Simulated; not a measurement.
**MgCl2: a single-point run**

Aim: a sound single-point run of MgCl2. The structure is shown as the input types it. The cell is built on a prototype (fluorite) and needn't be the phase found in nature.

Method: density functional or hybrid calculation with the settings of its input, plane waves (as first typed).

**1. The system as given**

The structure is cubic, space group Fm-3m (No. 225). Conventional cell: a = 6.333 Å, b = 6.333 Å, c = 6.333 Å, α = 90.00°, β = 90.00°, γ = 90.00°. Around Mg (site symmetry m-3m) lie 8 Cl at 2.74 Å. Around Cl (site symmetry -43m) lie 4 Mg at 2.74 Å.

Coordinates:

```xyz
3
Lattice="0.0000 3.1664 3.1664 3.1664 0.0000 3.1664 3.1664 3.1664 0.0000" Properties=species:S:1:pos:R:3 pbc="T T T"
Mg    0.0000    0.0000    0.0000
Cl    1.5832    1.5832    1.5832
Cl    4.7496    4.7496    4.7496
```

**2. Input and run**

The input, input.yaml:

```yaml
crystal:
  lattice:
    - [0.0, 3.1663960287, 3.1663960287]
    - [3.1663960287, 0.0, 3.1663960287]
    - [3.1663960287, 3.1663960287, 0.0]
  atoms:
    - { symbol: Mg, position: [0.0, 0.0, 0.0] }
    - { symbol: Cl, position: [0.25, 0.25, 0.25] }
    - { symbol: Cl, position: [0.75, 0.75, 0.75] }
kpoints:
  mp_grid: { grid: [6, 6, 6] }
hamiltonian:
  xc: pbe
scf:
  occupations: { method: fixed }
  n_extra_bands: 4
  max_iter: 72
output:
  forces: true
  stress: true
  eigenvalues: true
basis:
  ecutrho_ratio: 2
```

Launch:

```console
$ dft run input.yaml --threads 4 --pin off --max-ram 3686MiB --backend cpu --events-out ev --progress --plain --runs-dir out
```

Q: Will this input give a usable result? If not, why, and what should change?

The program finished normally, with warnings (cutoff below recommended). Its log warns: «basis.ecutrho_ratio = 2 (ecutrho = 840 eV) is below the records' recommended 1680 eV»

In the input, basis.ecutrho_ratio is 2. The grid or cutoff for the density and potential is too coarse for the wavefunction basis: a density holds Fourier components up to twice the waves' wavevector.

The test: delete basis.ecutrho_ratio (the default then holds).

The run behind this (3 atoms in its input) took 0.54 s (wall time) on 4 threads of Arm Neoverse V1. The host was shared with other jobs. The program was a development build.
